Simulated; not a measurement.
# RbAl2W3: from a guess to a relaxed structure, part 2 of 4

Aim: relax a trial structure of RbAl2W3 and see where it ends.

DFT PBE, scalar-relativistic, plane waves, PAW. Earlier steps stand in the parts before.

## 3. Rough relaxation on the coarse mesh

Input file input.yaml:

```yaml
crystal:
  lattice:
    - [-3.06709821, 3.15897172, 3.22030196]
    - [3.06709821, -3.15897172, 3.22030196]
    - [3.06709821, 3.15897172, -3.22030196]
  atoms:
    - { symbol: Rb, position: [0.0, 0.5, 0.5] }
    - { symbol: Al, position: [0.27633929, 0.0, 0.27633929] }
    - { symbol: Al, position: [0.72366071, 0.0, 0.72366071] }
    - { symbol: W, position: [0.5, 0.78831999, 0.28831999] }
    - { symbol: W, position: [0.5, 0.21168001, 0.71168001] }
    - { symbol: W, position: [0.5, 0.5, 0.0] }
basis:
  ecutwfc: 420
kpoints:
  mp_grid: { grid: [4, 4, 4] }
hamiltonian:
  xc: pbe
scf:
  occupations: { method: gaussian, width: 0.1 }
  lower_state_search: "off"
output:
  forces: true
  stress: true
  eigenvalues: true
relax:
  adjacent_minimum: "off"
  f_tol: 0.04
  max_steps: 70
  cell: { stress_tol: 0.4 }
```

Command:

```bash
$ dft run input.yaml --threads 1 --pin off --max-ram 2560MiB --backend cpu --events-out ev --progress --plain --runs-dir out
```

Log:

```text
Warning: RAYON_NUM_THREADS=1 ignored (pool sized by the plan → 1); use --threads N
Engine: dft, x86_64-unknown-linux-gnu
Pseudopotentials: kind: paw
Pseudopotential: Rb, paw, valence charge 9, recommended cutoff 420 eV (normal), Rb.paw
Pseudopotential: Al, paw, valence charge 3, recommended cutoff 420 eV (normal), Al.paw
Pseudopotential: W, paw, valence charge 14, recommended cutoff 420 eV (normal), W.paw
Functional definition: PBE
  parameter kappa = 0.804
  parameter beta = 0.06672455060314922
  exchange = pbe_x(kappa = kappa, mu = beta*pi^2/3)
  correlation = pbe_c(beta = beta)
Crystal: 6 atoms, lattice volume = 124.804 Å³
Basis set: ecut = 420 eV, 2435 PW (Γ), exchange–correlation on 80×80×80 points (8 copies of the dense FFT grid, shifted against one another)
Bands: 35, of which v1, the nominal top of the filled ones, is band 29 counted from 1 (28 counted from 0)
Symmetry: 8 space group operations
Space group: Immm (ITA 71), of the structure as read, at distance tolerance 5.0e-5 Å
k-points: 18 of 64
Non-local potential: Rb, projectors of the file, l = 0: 3, l = 1: 2, l = 2: 2
Non-local potential: Al, projectors of the file, l = 0: 2, l = 1: 2, l = 2: 1
Non-local potential: W, projectors of the file, l = 0: 3, l = 1: 2, l = 2: 2, l = 3: 1
PAW form: soft (Blöchl's): semilocal exchange-correlation on the pseudo side does not see the compensation charge
PAW one-centre angular grid: Rb, 110 points (default); XC on 64 Gauss nodes
PAW one-centre angular grid: Al, 110 points (default); XC on 64 Gauss nodes
PAW one-centre angular grid: W, 590 points (default); XC on 64 Gauss nodes
Initial density: superposition of atomic densities (neutral atoms: chi_scale 0, normalization atom), corrected by the library's trained network
Initial wavefunctions: pseudopotential atomic-orbital guess
Functional: x = pbe(κ = 0.804, μ = 0.2195149727645171), c = pbe(β = 0.06672455060314922)
SCF iter   1: F=—  HF=-35456.538868 eV  |F-HF|=—  |Δ(HF+E_count)|=         —  Δρ=2.11e-2  dr2=4.58e-1  ethr=1.77e-3  ⟨swp⟩=7.5  Hψ=3037  notcnv=0
preconditioner: auto → Kerker (q_TF=auto, 2.394 Å⁻¹)  [metal: Δε(μ)=0.047 eV  Ē_g=6.661 eV  σ=0.100 eV  W_gap=0.25  n_scr=18 (ndim 8)  ℏωp=18.5 eV  f_vac=0.000  D(μ)=4.02/eV (n_scr^D=18)]
SCF iter   2: F=—  HF=-35456.512547 eV  |F-HF|=—  |Δ(HF+E_count)|=   2.63e-2  Δρ=1.18e-2  dr2=1.52e-1  ethr=8.04e-4  ⟨swp⟩=1.9  Hψ=809  notcnv=0  defer=9
SCF iter   3: F=—  HF=-35456.499396 eV  |F-HF|=—  |Δ(HF+E_count)|=   1.32e-2  Δρ=1.74e-3  dr2=9.89e-3  ethr=2.66e-4  ⟨swp⟩=2.0  Hψ=902  notcnv=0  defer=9
SCF iter   4: F=—  HF=-35456.498196 eV  |F-HF|=—  |Δ(HF+E_count)|=   1.20e-3  Δρ=6.04e-4  dr2=9.41e-4  ethr=1.73e-5  ⟨swp⟩=2.1  Hψ=787  notcnv=0  defer=9
SCF iter   5: F=—  HF=-35456.498203 eV  |F-HF|=—  |Δ(HF+E_count)|=   6.75e-6  Δρ=1.59e-4  dr2=4.04e-5  ethr=1.65e-6  ⟨swp⟩=2.0  Hψ=860  notcnv=0  defer=9
SCF iter   6: F=—  HF=-35456.498144 eV  |F-HF|=—  |Δ(HF+E_count)|=   5.90e-5  Δρ=5.27e-5  dr2=4.91e-6  ethr=7.09e-8  ⟨swp⟩=2.1  Hψ=893  notcnv=0  defer=17
SCF iter   7: F=—  HF=-35456.498144 eV  |F-HF|=—  |Δ(HF+E_count)|=   7.89e-7  Δρ=1.31e-5  dr2=4.35e-7  ethr=8.61e-9  ⟨swp⟩=2.1  Hψ=848  notcnv=0  defer=17
SCF iter   8: F=-35456.498144 eV  HF=-35456.498144 eV  |F-HF|=3.11e-8  |Δ(HF+E_count)|=   4.38e-8  Δρ=4.61e-6  dr2=6.26e-8  ethr=1.75e-10  ⟨swp⟩=10.3  Hψ=2594  notcnv=0
SCF 1 converged in 8 iterations: F = -35456.498144 eV  dr2 = 6.26e-8
relax step   1: F+E_penalty+E_count = -35456.49814436 eV  Δ(F+E_penalty+E_count) = +0.000e0 eV  max|allowed force component| = 2.153e1 eV/Å  Δτ_max = 0.0000 Å  P = +105.750 GPa  Ω = 124.804 Å³  (8 SCF iters, dr2 threshold 1.00e-7 eV, accepted)
Crystal: 6 atoms, lattice volume = 133.045 Å³
Basis set: ecut = 420 eV, 2587 PW (Γ), exchange–correlation on 80×80×80 points (8 copies of the dense FFT grid, shifted against one another)
Initial density: handed on by an earlier stage of this run
Initial wavefunctions: those handed on with the density
SCF iter   1: F=—  HF=-35471.111814 eV  |F-HF|=—  |Δ(HF+E_count)|=         —  Δρ=3.05e-2  dr2=2.82e0  ethr=3.10e-3  ⟨swp⟩=7.3  Hψ=2943  notcnv=0
preconditioner: auto → Kerker (q_TF=auto, 2.369 Å⁻¹)  [metal: Δε(μ)=0.037 eV  Ē_g=6.026 eV  σ=0.100 eV  W_gap=0.20  n_scr=18 (ndim 8)  ℏωp=17.9 eV  f_vac=0.000  D(μ)=6.29/eV (n_scr^D=54)]
SCF iter   2: F=—  HF=-35470.719270 eV  |F-HF|=—  |Δ(HF+E_count)|=   3.93e-1  Δρ=1.57e-2  dr2=7.82e-1  ethr=3.10e-3  ⟨swp⟩=2.0  Hψ=850  notcnv=0  defer=13
SCF iter   3: F=—  HF=-35470.553605 eV  |F-HF|=—  |Δ(HF+E_count)|=   1.66e-1  Δρ=2.54e-3  dr2=1.26e-2  ethr=1.37e-3  ⟨swp⟩=2.4  Hψ=909  notcnv=0  defer=18
SCF iter   4: F=—  HF=-35470.551605 eV  |F-HF|=—  |Δ(HF+E_count)|=   2.00e-3  Δρ=6.31e-4  dr2=1.15e-3  ethr=2.20e-5  ⟨swp⟩=2.2  Hψ=1031  notcnv=0  defer=16
SCF iter   5: F=—  HF=-35470.551427 eV  |F-HF|=—  |Δ(HF+E_count)|=   1.78e-4  Δρ=2.56e-4  dr2=2.18e-4  ethr=2.02e-6  ⟨swp⟩=2.4  Hψ=807  notcnv=0  defer=16
SCF iter   6: F=—  HF=-35470.551361 eV  |F-HF|=—  |Δ(HF+E_count)|=   6.57e-5  Δρ=7.25e-5  dr2=1.72e-5  ethr=3.83e-7  ⟨swp⟩=2.0  Hψ=886  notcnv=0  defer=16
SCF iter   7: F=—  HF=-35470.551356 eV  |F-HF|=—  |Δ(HF+E_count)|=   4.90e-6  Δρ=2.28e-5  dr2=9.69e-7  ethr=3.01e-8  ⟨swp⟩=2.0  Hψ=893  notcnv=0  defer=16
SCF iter   8: F=-35470.551357 eV  HF=-35470.551357 eV  |F-HF|=1.12e-8  |Δ(HF+E_count)|=   5.44e-8  Δρ=5.81e-6  dr2=8.43e-8  ethr=1.05e-9  ⟨swp⟩=9.7  Hψ=2722  notcnv=0
SCF 2 converged in 8 iterations: F = -35470.551357 eV  dr2 = 8.43e-8
relax step   2: F+E_penalty+E_count = -35470.55135653 eV  Δ(F+E_penalty+E_count) = -1.405e1 eV  max|allowed force component| = 1.610e1 eV/Å  Δτ_max = 0.1392 Å  P = +58.342 GPa  Ω = 133.045 Å³  energy of the carried Pulay correction = -3.543e-3 eV  (8 SCF iters, dr2 threshold 6.00e-7 eV, accepted)
Crystal: 6 atoms, lattice volume = 140.345 Å³
Basis set: ecut = 420 eV, 2739 PW (Γ), exchange–correlation on 80×80×80 points (8 copies of the dense FFT grid, shifted against one another)
SCF iter   1: F=—  HF=-35479.653286 eV  |F-HF|=—  |Δ(HF+E_count)|=         —  Δρ=3.98e-2  dr2=6.29e0  ethr=3.10e-3  ⟨swp⟩=6.6  Hψ=2770  notcnv=0
preconditioner: auto → Kerker (q_TF=auto, 2.348 Å⁻¹)  [metal: Δε(μ)=0.014 eV  Ē_g=5.683 eV  σ=0.100 eV  W_gap=0.08  n_scr=34 (ndim 8)  ℏωp=17.5 eV  f_vac=0.000  D(μ)=7.54/eV (n_scr^D=78)]
SCF iter   2: F=—  HF=-35479.037941 eV  |F-HF|=—  |Δ(HF+E_count)|=   6.15e-1  Δρ=1.78e-2  dr2=1.20e0  ethr=3.10e-3  ⟨swp⟩=2.0  Hψ=911  notcnv=0  defer=15
SCF iter   3: F=—  HF=-35478.838484 eV  |F-HF|=—  |Δ(HF+E_count)|=   1.99e-1  Δρ=3.42e-3  dr2=3.87e-2  ethr=2.11e-3  ⟨swp⟩=2.1  Hψ=881  notcnv=0  defer=18
SCF iter   4: F=—  HF=-35478.830630 eV  |F-HF|=—  |Δ(HF+E_count)|=   7.85e-3  Δρ=8.63e-4  dr2=1.90e-3  ethr=6.79e-5  ⟨swp⟩=2.2  Hψ=920  notcnv=0  defer=15
SCF iter   5: F=—  HF=-35478.830414 eV  |F-HF|=—  |Δ(HF+E_count)|=   2.16e-4  Δρ=2.64e-4  dr2=2.32e-4  ethr=3.34e-6  ⟨swp⟩=2.2  Hψ=800  notcnv=0  defer=15
SCF iter   6: F=—  HF=-35478.830350 eV  |F-HF|=—  |Δ(HF+E_count)|=   6.45e-5  Δρ=8.81e-5  dr2=2.75e-5  ethr=4.06e-7  ⟨swp⟩=2.2  Hψ=859  notcnv=0  defer=15
SCF iter   7: F=—  HF=-35478.830343 eV  |F-HF|=—  |Δ(HF+E_count)|=   6.47e-6  Δρ=2.37e-5  dr2=1.50e-6  ethr=4.82e-8  ⟨swp⟩=2.0  Hψ=894  notcnv=0  defer=15
SCF iter   8: F=-35478.830343 eV  HF=-35478.830343 eV  |F-HF|=1.08e-8  |Δ(HF+E_count)|=   1.89e-7  Δρ=6.80e-6  dr2=1.07e-7  ethr=1.05e-9  ⟨swp⟩=10.2  Hψ=2681  notcnv=0
SCF 3 converged in 8 iterations: F = -35478.830343 eV  dr2 = 1.07e-7
relax step   3: F+E_penalty+E_count = -35478.83034313 eV  Δ(F+E_penalty+E_count) = -8.279e0 eV  max|allowed force component| = 9.139e0 eV/Å  Δτ_max = 0.1926 Å  P = +31.374 GPa  Ω = 140.345 Å³  energy of the carried Pulay correction = -6.498e-3 eV  (8 SCF iters, dr2 threshold 6.00e-7 eV, accepted)
[... from here on, the SCF cycles and remarks between the steps are left out ...]
relax step   4: F+E_penalty+E_count = -35483.35514481 eV  Δ(F+E_penalty+E_count) = -4.525e0 eV  max|allowed force component| = 3.539e0 eV/Å  Δτ_max = 0.1951 Å  P = +14.401 GPa  Ω = 146.613 Å³  energy of the carried Pulay correction = -8.910e-3 eV  (8 SCF iters, dr2 threshold 6.00e-7 eV, accepted)
relax step   5: F+E_penalty+E_count = -35484.85949160 eV  Δ(F+E_penalty+E_count) = -1.504e0 eV  max|allowed force component| = 6.672e-1 eV/Å  Δτ_max = 0.1006 Å  P = +5.812 GPa  Ω = 149.730 Å³  energy of the carried Pulay correction = -1.007e-2 eV  (7 SCF iters, dr2 threshold 6.00e-7 eV, accepted)
relax step   6: F+E_penalty+E_count = -35485.19353806 eV  Δ(F+E_penalty+E_count) = -3.340e-1 eV  max|allowed force component| = 7.524e-1 eV/Å  Δτ_max = 0.0145 Å  P = +2.664 GPa  Ω = 149.034 Å³  energy of the carried Pulay correction = -9.812e-3 eV  (7 SCF iters, dr2 threshold 6.00e-7 eV, accepted)
relax step   7: F+E_penalty+E_count = -35485.27578002 eV  Δ(F+E_penalty+E_count) = -8.224e-2 eV  max|allowed force component| = 8.651e-1 eV/Å  Δτ_max = 0.0192 Å  P = +1.732 GPa  Ω = 147.222 Å³  energy of the carried Pulay correction = -9.138e-3 eV  (6 SCF iters, dr2 threshold 6.00e-7 eV, accepted)
relax step   8: F+E_penalty+E_count = -35485.40520727 eV  Δ(F+E_penalty+E_count) = -1.294e-1 eV  max|allowed force component| = 1.569e-1 eV/Å  Δτ_max = 0.0475 Å  P = -1.472 GPa  Ω = 148.020 Å³  energy of the carried Pulay correction = -9.436e-3 eV  (6 SCF iters, dr2 threshold 6.00e-7 eV, accepted)
relax step   9: F+E_penalty+E_count = -35485.42341461 eV  Δ(F+E_penalty+E_count) = -1.821e-2 eV  max|allowed force component| = 1.889e-1 eV/Å  Δτ_max = 0.0032 Å  P = -0.489 GPa  Ω = 145.017 Å³  energy of the carried Pulay correction = -8.306e-3 eV  (6 SCF iters, dr2 threshold 6.00e-7 eV, accepted)
relax step  10: F+E_penalty+E_count = -35485.42862531 eV  Δ(F+E_penalty+E_count) = -5.211e-3 eV  max|allowed force component| = 9.565e-2 eV/Å  Δτ_max = 0.0066 Å  P = +0.111 GPa  Ω = 143.716 Å³  energy of the carried Pulay correction = -7.809e-3 eV  (6 SCF iters, dr2 threshold 6.00e-7 eV, accepted)
relax step  11: F+E_penalty+E_count = -35485.42914451 eV  Δ(F+E_penalty+E_count) = -5.192e-4 eV  max|allowed force component| = 1.511e-2 eV/Å  Δτ_max = 0.0057 Å  P = -0.030 GPa  Ω = 143.913 Å³  energy of the carried Pulay correction = -7.884e-3 eV  (6 SCF iters, dr2 threshold 5.72e-7 eV, accepted)
relax step  12: F+E_penalty+E_count = -35485.47745802 eV  Δ(F+E_penalty+E_count) = -4.831e-2 eV  max|allowed force component| = 1.515e-2 eV/Å  Δτ_max = 0.0000 Å  P = +0.414 GPa  Ω = 143.913 Å³  stress off target by 7.01e-1 GPa  SCF on the basis re-selected at this cell (its energy is not comparable with the rows above)  (6 SCF iters)
relax step  13: F+E_penalty+E_count = -35485.47821197 eV  Δ(F+E_penalty+E_count) = -7.539e-4 eV  max|allowed force component| = 2.529e-2 eV/Å  Δτ_max = 0.0014 Å  P = -0.256 GPa  Ω = 144.963 Å³  energy of the carried Pulay correction = -2.089e-4 eV  (6 SCF iters, dr2 threshold 6.00e-7 eV, accepted)
iter 1 solved again at ethr=5.48e-7 eV; its pass at ethr=3.10e-3 eV (dr2=3.12e-4 eV) is discarded
SCF iter   1: F=—  HF=-35485.478478 eV  |F-HF|=—  |Δ(HF+E_count)|=         —  Δρ=3.98e-5  dr2=7.78e-8  ethr=5.48e-7  ⟨swp⟩=3.0  Hψ=4333  notcnv=0
eigensolver tolerance schedule: the retry pair's looser diagonalisation over-reported the residual by 4014.10 of it (diagonalisation noise at 2.45 of the residual, at the tolerance the schedule requests for it); recorded, not acted on — ethr = c·dr2/N_el stays at c = 1.0e-1
preconditioner: auto → Kerker (q_TF=auto, 2.335 Å⁻¹)  [metal: Δε(μ)=0.024 eV  Ē_g=5.141 eV  σ=0.100 eV  W_gap=0.13  n_scr=32 (ndim 8)  ℏωp=17.2 eV  f_vac=0.000  D(μ)=8.67/eV (n_scr^D=70)]
SCF iter   2: F=—  HF=-35485.478420 eV  |F-HF|=—  |Δ(HF+E_count)|=   5.76e-5  Δρ=2.03e-5  dr2=2.31e-8  ethr=1.37e-10  ⟨swp⟩=3.2  Hψ=1452  notcnv=0
iter 3 did not close the SCF: its close was put off for the readings that it lacked (scf_convergence_deferred on its scf_iter line)
SCF iter   3: F=-35485.478425 eV  HF=-35485.478425 eV  |F-HF|=4.66e-10  |Δ(HF+E_count)|=   5.08e-6  Δρ=8.67e-7  dr2=1.36e-9  ethr=4.05e-11  ⟨swp⟩=2.0  Hψ=865  notcnv=0
iter 4 did not close the SCF: its close was put off for the readings that it lacked (scf_convergence_deferred on its scf_iter line)
SCF iter   4: F=-35485.478425 eV  HF=-35485.478425 eV  |F-HF|=2.33e-10  |Δ(HF+E_count)|=  2.18e-10  Δρ=4.15e-7  dr2=3.69e-10  ethr=2.39e-12  ⟨swp⟩=1.3  Hψ=740  notcnv=0
iter 5 did not close the SCF: its close was put off for the readings that it lacked (scf_convergence_deferred on its scf_iter line)
SCF iter   5: F=-35485.478425 eV  HF=-35485.478425 eV  |F-HF|=2.91e-11  |Δ(HF+E_count)|=  3.13e-10  Δρ=1.31e-7  dr2=4.55e-11  ethr=1.00e-12  ⟨swp⟩=1.6  Hψ=718  notcnv=0
SCF iter   6: F=-35485.478425 eV  HF=-35485.478425 eV  |F-HF|=0.00e0  |Δ(HF+E_count)|=  1.46e-11  Δρ=6.97e-8  dr2=6.95e-12  ethr=1.00e-12  ⟨swp⟩=2.0  Hψ=1627  notcnv=0
SCF 14 converged in 6 iterations: F = -35485.478425 eV  dr2 = 6.95e-12
relax step  14: F+E_penalty+E_count = -35485.47842542 eV  Δ(F+E_penalty+E_count) = -2.134e-4 eV  max|allowed force component| = 2.524e-2 eV/Å  Δτ_max = 0.0000 Å  P = -0.257 GPa  Ω = 144.963 Å³  stress off target by 3.92e-1 GPa  SCF on the basis re-selected at this cell (its energy is not comparable with the rows above)  (6 SCF iters)
basis re-selected at this cell: Δ(F+E_penalty+E_count) = -2.134e-4 eV, ΔP = -0.001 GPa vs the last step (what re-selecting the basis moved, of the pressure what is left beyond the Pulay correction that the steps carried, after the strain that the cell walked since its last selection, with what the two solves' SCF thresholds leave and, on support functions, any second-order correction that the steps lacked; it is no measure of the basis error at this ecutwfc). This SCF's stress stands 3.92e-1 GPa from its target on what of the cell is left free (relax.cell.stress_tol is 4.00e-1 GPa) and its largest allowed force component is 2.52e-2 eV/Å (relax.f_tol is 4.00e-2 eV/Å): within both
SCF converged after 6 iterations
Free energy (F): -35485.478425 eV
Harris-Foulkes:  -35485.478425 eV  (|F-HF|=0.00e0)
Internal energy: -35485.435099 eV  (E = F + TS)
E sigma→0 (E₀):  -35485.456762 eV
Entropy (-TS):   -0.043326 eV (-7.221 meV/atom)
Fermi energy:    9.787902 eV
--- Per-component energies (eV) ---
  E_band       = -750.187097
  E_kinetic    = 1578.017276
  E_local      = -4624.785404  (includes V_loc(G=0)·N_el)
  E_nonlocal   = 208.401165
  E_hartree    = 1703.548789
  E_xc         = -1000.333933
  E_vxc        = -897.633907  (∫ρ·V_xc dr)
  E_paw        = -29242.475410  (= ΣΔE_a)
  E_vpaw       = -421.283640  (= ΣTr[D̂ρ^β])
  E_aug_tail   = -0.000179  (compensation charges beyond the density's cutoff)
  E_ewald      = -4107.807404
  E_smearing   = -0.043326  (= −TS)
  E_closure    = 0.000000  (closes the sum)
  Σ components = -35485.478425   (vs F -35485.478425, Δ=0.00e0)
--- Forces (eV/Å), atoms counted from 1 ---
  atom   1  Rb     0.00000000     0.00000000     0.00000000
  atom   2  Al     0.00000000     0.00293593     0.00000000
  atom   3  Al     0.00000000    -0.00293593     0.00000000
  atom   4  W     -0.02524297     0.00000000     0.00000000
  atom   5  W      0.02524297     0.00000000     0.00000000
  atom   6  W      0.00000000     0.00000000    -0.00000000
  max |Σ_I F_I| component: 1.26e-29 eV/Å
--- Stress (GPa, compression-positive) ---
       -0.391530       0.000000       0.000000
        0.000000      -0.280175       0.000000
        0.000000       0.000000      -0.098905
  P = ⅓ Tr σ = -0.2569 GPa (-2.569 kbar)
--- Band table (eV; the first three rows and the last of 18) ---
  k-point 0: bands = ["-64.0441", "-63.9395", "-63.7369", "-29.1152", "-28.7100", "-28.4401", "-28.3135", "-28.2667", "-28.1029", "-27.9982", "-27.9792", "-27.0096", "-17.0210", "-1.7545", "-1.3424", "-1.1044", "2.3530", "5.2805", "5.7452", "7.1740", "7.2040", "7.3334", "7.5166", "7.9470", "8.9000", "9.1092", "9.6824", "9.9610", "10.4661", "10.5018", "10.5341", "10.7213", "11.1834", "11.2677", "11.6476"]
  k-point 1: bands = ["-64.0312", "-63.9582", "-63.7312", "-29.3359", "-28.4259", "-28.3466", "-28.3334", "-28.2496", "-28.1385", "-27.9924", "-27.9608", "-27.1578", "-17.0205", "-1.7567", "-1.3611", "-1.1241", "2.7596", "5.0192", "6.1218", "6.7578", "7.1738", "7.4525", "7.6533", "8.3958", "8.3959", "8.7161", "9.5908", "9.8708", "9.9166", "10.1966", "10.6279", "10.9704", "11.0523", "11.4162", "11.7717"]
  k-point 2: bands = ["-63.9978", "-63.9968", "-63.7260", "-29.4591", "-28.4006", "-28.3641", "-28.2114", "-28.1906", "-27.9954", "-27.9870", "-27.9468", "-27.3914", "-17.0200", "-1.7589", "-1.3810", "-1.1394", "3.4299", "4.4101", "6.3657", "7.0067", "7.2497", "7.5950", "7.8701", "7.9454", "8.1202", "8.3920", "9.2830", "9.7118", "10.1068", "10.2737", "10.3982", "10.5638", "10.6321", "11.3404", "12.1777"]
  k-point 17: bands = ["-64.0441", "-63.9395", "-63.7370", "-29.1151", "-28.7101", "-28.4415", "-28.3127", "-28.2701", "-28.1012", "-27.9976", "-27.9776", "-27.0097", "-17.0197", "-1.7610", "-1.3824", "-1.1400", "3.5254", "4.4355", "5.7889", "6.9454", "7.3899", "7.6750", "7.8801", "8.0291", "8.1115", "8.5678", "8.7593", "9.2830", "9.5628", "9.6052", "9.6203", "10.1683", "11.8850", "11.9867", "12.4881"]
--- Relaxed structure (12 steps of the walk, 12 accepted, 2 SCFs on fresh bases) ---
  F+E_penalty+E_count = -35485.47842542 eV   max|allowed force component| = 2.524e-2 eV/Å   (the final SCF, on the basis selected at the relaxed cell)
  cell:  # Å, volume = 144.9634 Å³
    - [-3.665772847835636, 3.67998372279546, 2.6865013728657523]
    - [3.665772847835636, -3.67998372279546, 2.6865013728657523]
    - [3.665772847835636, 3.67998372279546, -2.6865013728657523]
  atoms:
    - { symbol: Rb, position: [-1.3270927288571246e-18, 0.5000000000000001, 0.5000000000000001] }
    - { symbol: Al, position: [0.17651304226330727, 1.1783148090384767e-20, 0.17651304226330727] }
    - { symbol: Al, position: [0.8234869577366929, 1.1783148090384524e-20, 0.8234869577366929] }
    - { symbol: W, position: [0.5, 0.8233935296044108, 0.3233935296044109] }
    - { symbol: W, position: [0.5000000000000001, 0.17660647039558924, 0.6766064703955894] }
    - { symbol: W, position: [0.5, 0.5, -1.31530958076674e-18] }
```

Run time: 1.7 min. Hardware: 1 thread of Intel Xeon Platinum 8259CL at 2.50GHz (Skylake/Cascade Lake), shared host; peak memory 0.48 GiB.

Relaxation path:

```
step  E - E(step 1) (eV/cell)  largest force component (eV/Å)  pressure (GPa)  volume (Å³)
   1                   0.0000                         21.5298          105.75       124.80
   2                 -14.0532                         16.1025           58.34       133.05
   3                 -22.3322                          9.1395           31.37       140.34
   4                 -26.8570                          3.5386           14.40       146.61
   5                 -28.3613                          0.6672            5.81       149.73
   6                 -28.6954                          0.7524            2.66       149.03
   7                 -28.7776                          0.8651            1.73       147.22
   8                 -28.9071                          0.1569           -1.47       148.02
   9                 -28.9253                          0.1889           -0.49       145.02
  10                 -28.9305                          0.0957            0.11       143.72
  11                 -28.9310                          0.0151           -0.03       143.91
  12                 -28.9793                          0.0151            0.41       143.91
  13                 -28.9801                          0.0253           -0.26       144.96
  14                 -28.9803                          0.0252           -0.26       144.96
```

Step 1 is the start. Steps 12, 14 each repeat the geometry before them on a plane-wave basis chosen anew, so the energy can jump there without any move.

Lengths and angles in the start's conventional setting:

|  | before | after | change |
| --- | --- | --- | --- |
| a (Å) | 6.134 | 7.332 | +19.5 % |
| b (Å) | 6.318 | 7.360 | +16.5 % |
| c (Å) | 6.441 | 5.373 | -16.6 % |
| volume (Å³/atom) | 20.80 | 24.16 | +16.2 % |
| shortest distance (Å) | 1.769 | 2.371 | +34.1 % |
| space group (0.01 Å) | Immm | Immm | same |

Forces and stress were held to the start's 8 operations: a distortion of lower symmetry was not tested.

(Part 2 of 4 ends here.)
